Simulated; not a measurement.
# InAs (rock salt): energy and pressure against volume, part 2 of 2

The task, for InAs (rock salt): map energy and pressure against volume.

DFT HSE06, scalar-relativistic, plane waves, PAW. Earlier steps stand in the parts before.

### 7 Volume × 0.9

File input.yaml:

```yaml
crystal:
  lattice:
    - [0.0, 2.7275075115, 2.7275075115]
    - [2.7275075115, 0.0, 2.7275075115]
    - [2.7275075115, 2.7275075115, 0.0]
  atoms:
    - { symbol: In, position: [0.0, 0.0, 0.0] }
    - { symbol: As, position: [0.5, 0.5, 0.5] }
scf:
  occupations: { method: gaussian, width: 0.1 }
output:
  forces: true
  stress: true
  eigenvalues: true
hamiltonian:
  xc: hse06
basis:
  ecutwfc: 500
kpoints:
  mp_grid: { grid: [12, 12, 12] }
```

Run with:

```
$ dft run input.yaml --threads 8 --pin off --max-ram 16384MiB --backend cpu --events-out ev --progress --plain --runs-dir out
```

The log of the run (excerpt; [...] marks lines left out):

```text
Warning: output.stress: scf.convergence.dr2_threshold = 1e-7 eV (the SCF's general default) is looser than the 2e-10 eV advised for a printed stress (1e-10 eV for each atom of the cell: 2). What an SCF threshold leaves in a stress goes as its square root, and in the free energy as the [...]
Warning: output.stress: scf.exx.energy_threshold = 1e-6 eV is looser than the 2e-8 eV advised for a stress under a hybrid functional (1e-8 eV for each atom of the cell: 2). Every SCF of the exchange loop can meet its threshold on dr2 while the loop round them stops early: no threshold on [...]
Warning: RAYON_NUM_THREADS=8 ignored (pool sized by the plan → 8); use --threads N
[...]
Pseudopotentials: kind: paw
Pseudopotential: In, paw, valence charge 13, recommended cutoff 420 eV (normal), In.paw
Pseudopotential: As, paw, valence charge 15, recommended cutoff 420 eV (normal), As.paw
Functional definition: HSE06
[...]
Crystal: 2 atoms, lattice volume = 40.581 Å³
Basis set: ecut = 500 eV, 965 PW (Γ), exchange–correlation on 60×60×60 points (8 copies of the dense FFT grid, shifted against one another)
[...]
hybrid outer 2: dexx = +3.601e-7 eV, tail = 2.28e-8 eV, Δε = 3.15e-3 eV (about 1.28e-4 eV left of the loop's levels)
hybrid SCF converged: 2 outer / 11 inner (+8 warm-up), last move |dexx| = 3.60e-7 eV, tail = 2.28e-8 eV
Stability not checked: this state was not tested for a lower state beside it, because the functional holds exact exchange (a hybrid, or Hartree-Fock), whose exchange loop this test does not read (fock_operator; see scf.lower_state_search)
Free energy (F): -10458.955755 eV
Frozen-core exchange: fock
[...]
E sigma→0 (E₀):  -10458.954477 eV
Entropy (-TS):   -0.002557 eV (-1.278 meV/atom)
Fermi energy:    12.237158 eV
[...]
--- Forces (eV/Å), atoms counted from 1 ---
  atom   1  In     0.00000000    -0.00000000     0.00000000
  atom   2  As    -0.00000000     0.00000000    -0.00000000
[...]
--- Stress (GPa, compression-positive) ---
       11.307833      -0.000000      -0.000000
       -0.000000      11.307833      -0.000000
       -0.000000      -0.000000      11.307833
  P = ⅓ Tr σ = 11.3078 GPa (113.078 kbar)
--- Band table (eV; the first three rows and the last of 72) ---
  k-point 0: bands = ["-26.6095", "-26.6095", "-26.5957", "-26.5957", "-26.5957", "-4.4142", "-4.4142", "-4.3730", "-4.3730", "-4.3730", "-2.5830", "11.7910", "11.7910", "11.7910", "13.3804", "20.1576", "20.1576", "20.1576"]
[...]
```

Run time: 50 s. Hardware: 8 threads of Intel Xeon 6975P-C (Granite Rapids), shared host; peak memory 11 GiB.

### 8 Volume × 0.87

File input.yaml:

```yaml
crystal:
  lattice:
    - [0.0, 2.6968587654, 2.6968587654]
    - [2.6968587654, 0.0, 2.6968587654]
    - [2.6968587654, 2.6968587654, 0.0]
  atoms:
    - { symbol: In, position: [0.0, 0.0, 0.0] }
    - { symbol: As, position: [0.5, 0.5, 0.5] }
scf:
  occupations: { method: gaussian, width: 0.1 }
output:
  forces: true
  stress: true
  eigenvalues: true
  write_density: true
  write_potential: true
  elf: true
  volumetric_format: npy
hamiltonian:
  xc: hse06
basis:
  ecutwfc: 500
kpoints:
  mp_grid: { grid: [12, 12, 12] }
```

Run with:

```
$ dft run input.yaml --threads 8 --pin off --max-ram 16384MiB --backend cpu --events-out ev --progress --plain --runs-dir out
```

The log of the run (excerpt; [...] marks lines left out):

```text
Warning: output.stress: scf.convergence.dr2_threshold = 1e-7 eV (the SCF's general default) is looser than the 2e-10 eV advised for a printed stress (1e-10 eV for each atom of the cell: 2). What an SCF threshold leaves in a stress goes as its square root, and in the free energy as the [...]
Warning: output.stress: scf.exx.energy_threshold = 1e-6 eV is looser than the 2e-8 eV advised for a stress under a hybrid functional (1e-8 eV for each atom of the cell: 2). Every SCF of the exchange loop can meet its threshold on dr2 while the loop round them stops early: no threshold on [...]
Warning: RAYON_NUM_THREADS=8 ignored (pool sized by the plan → 8); use --threads N
[...]
Pseudopotentials: kind: paw
Pseudopotential: In, paw, valence charge 13, recommended cutoff 420 eV (normal), In.paw
Pseudopotential: As, paw, valence charge 15, recommended cutoff 420 eV (normal), As.paw
Functional definition: HSE06
[...]
Crystal: 2 atoms, lattice volume = 39.229 Å³
Basis set: ecut = 500 eV, 965 PW (Γ), exchange–correlation on 60×60×60 points (8 copies of the dense FFT grid, shifted against one another)
[...]
hybrid outer 2: dexx = +2.823e-7 eV, tail = 3.18e-8 eV, Δε = 3.63e-3 eV (about 1.86e-4 eV left of the loop's levels)
hybrid SCF converged: 2 outer / 11 inner (+8 warm-up), last move |dexx| = 2.82e-7 eV, tail = 3.18e-8 eV
Stability not checked: this state was not tested for a lower state beside it, because the functional holds exact exchange (a hybrid, or Hartree-Fock), whose exchange loop this test does not read (fock_operator; see scf.lower_state_search)
Free energy (F): -10458.841810 eV
Frozen-core exchange: fock
[...]
E sigma→0 (E₀):  -10458.840627 eV
Entropy (-TS):   -0.002366 eV (-1.183 meV/atom)
Fermi energy:    12.852250 eV
[...]
--- Forces (eV/Å), atoms counted from 1 ---
  atom   1  In    -0.00000000     0.00000000    -0.00000000
  atom   2  As    -0.00000000     0.00000000     0.00000000
[...]
--- Stress (GPa, compression-positive) ---
       15.806625      -0.000000      -0.000000
       -0.000000      15.806625      -0.000000
       -0.000000      -0.000000      15.806625
  P = ⅓ Tr σ = 15.8066 GPa (158.066 kbar)
--- Band table (eV; the first three rows and the last of 72) ---
  k-point 0: bands = ["-26.0382", "-26.0382", "-26.0228", "-26.0228", "-26.0228", "-3.8764", "-3.8764", "-3.8329", "-3.8329", "-3.8329", "-2.2938", "12.3597", "12.3597", "12.3597", "14.3161", "20.7999", "20.7999", "20.7999"]
[...]
```

Wall time 50 s (8 threads of Intel Xeon 6975P-C (Granite Rapids), shared host); peak memory 11 GiB.

The maps below are laid out on this run's own conventional cell (a, b, c = 5.394, 5.394, 5.394 Å).

Density in a lattice plane of the grid's cell (edges 5.39 and 5.39 Å, at 0.000 of the third edge), which holds In and As.

Values in e/Å³, 12 rows by 12 columns:
```
 6.06  2.92  0.53  0.27  0.52  2.89  9.21  2.89  0.53  0.27  0.53  2.92
 0.90  0.53  0.21  0.16  0.27  0.52  0.78  0.53  0.27  0.16  0.21  0.53
 0.35  0.27  0.16  0.11  0.16  0.27  0.35  0.27  0.16  0.11  0.16  0.27
 0.78  0.52  0.27  0.16  0.21  0.53  0.90  0.53  0.21  0.16  0.27  0.53
 9.21  2.89  0.52  0.27  0.53  2.92  6.06  2.92  0.53  0.27  0.53  2.89
33.94  9.21  0.78  0.35  0.90  6.06 13.14  6.06  0.90  0.35  0.78  9.21
 9.21  2.89  0.53  0.27  0.53  2.92  6.06  2.92  0.53  0.27  0.52  2.89
 0.78  0.53  0.27  0.16  0.21  0.53  0.90  0.53  0.21  0.16  0.27  0.52
 0.35  0.27  0.16  0.11  0.16  0.27  0.35  0.27  0.16  0.11  0.16  0.27
 0.90  0.53  0.21  0.16  0.27  0.53  0.78  0.52  0.27  0.16  0.21  0.53
 6.06  2.92  0.53  0.27  0.53  2.89  9.21  2.89  0.52  0.27  0.53  2.92
13.14  6.06  0.90  0.35  0.78  9.21 33.94  9.21  0.78  0.35  0.90  6.06
```
Columns run along the first of these edges and rows up along the second, over one cell in 12 and 12 even steps from the bottom left corner. Atoms in the plane (fractional): In at (0.00, 0.00), In at (0.50, 0.50), As at (0.00, 0.50), As at (0.50, 0.00).

ELF in the same plane.

Ten even steps from '0' (0.00) to '9' (0.68):
```
001333699853235899633310
112333689987678998633321
333323478999999987432333
333322246899999864222333
666542224566666542224566
999864222333333322246899
999987432333333323478999
678998633321112333689987
235899633310001333699853
424899633200000233699842
235899633310001333699853
678998633321112333689987
999987432333333323478999
999864222333333322246899
666542224566666542224566
333322246899999864222333
333323478999999987432333
112333689987678998633321
001333699853235899633310
000233699842424899633200
```
Columns run along the first of these edges and rows up along the second, over one cell in 24 and 20 even steps from the bottom left corner. Atoms in the plane (fractional): In at (0.00, 0.00), In at (0.50, 0.50), As at (0.00, 0.50), As at (0.50, 0.00).

Both are smooth fields of the valence electrons: close to the nuclei they are not physical.

The highest ELF values outside the cores: 0.69 in the shell around As, 1.0 Å from As.

### 9 Energy and pressure against volume

volume (Å³/atom), energy (meV/atom) and a bar:
```
    19.61      135.8 ##############################
    20.29       78.9 #################
    20.97       39.4 #########
    21.64       14.6 ###
    22.32        2.1 
    23.00        0.0 
    23.67        6.4 #
```

### 10 Results

The summary covers parts 1 to 2.

| step | volume (Å³/atom) | pressure (GPa) | energy above the lowest (meV/atom) | gap on the mesh (eV) | time |
| --- | --- | --- | --- | --- | --- |
| 2 | 23.67 | -2.4 | 6.4 | 0.00 | 64 s |
| 3 | 23.00 | -0.5 | 0.0 | 0.00 | 64 s |
| 4 | 22.32 | 1.7 | 2.1 | 0.00 | 61 s |
| 5 | 21.64 | 4.3 | 14.6 | 0.00 | 50 s |
| 6 | 20.97 | 7.5 | 39.4 | 0.00 | 49 s |
| 7 | 20.29 | 11.3 | 78.9 | 0.00 | 50 s |
| 8 | 19.61 | 15.8 | 135.8 | 0.00 | 50 s |

| quantity | value |
| --- | --- |
| equilibrium volume of the third-order Birch–Murnaghan fit | 22.81 Å³/atom |
| bulk modulus, its pressure derivative | 72 GPa, 4.9 |

**Reading.** The fit holds to 0.02 meV/atom up to 16 GPa.
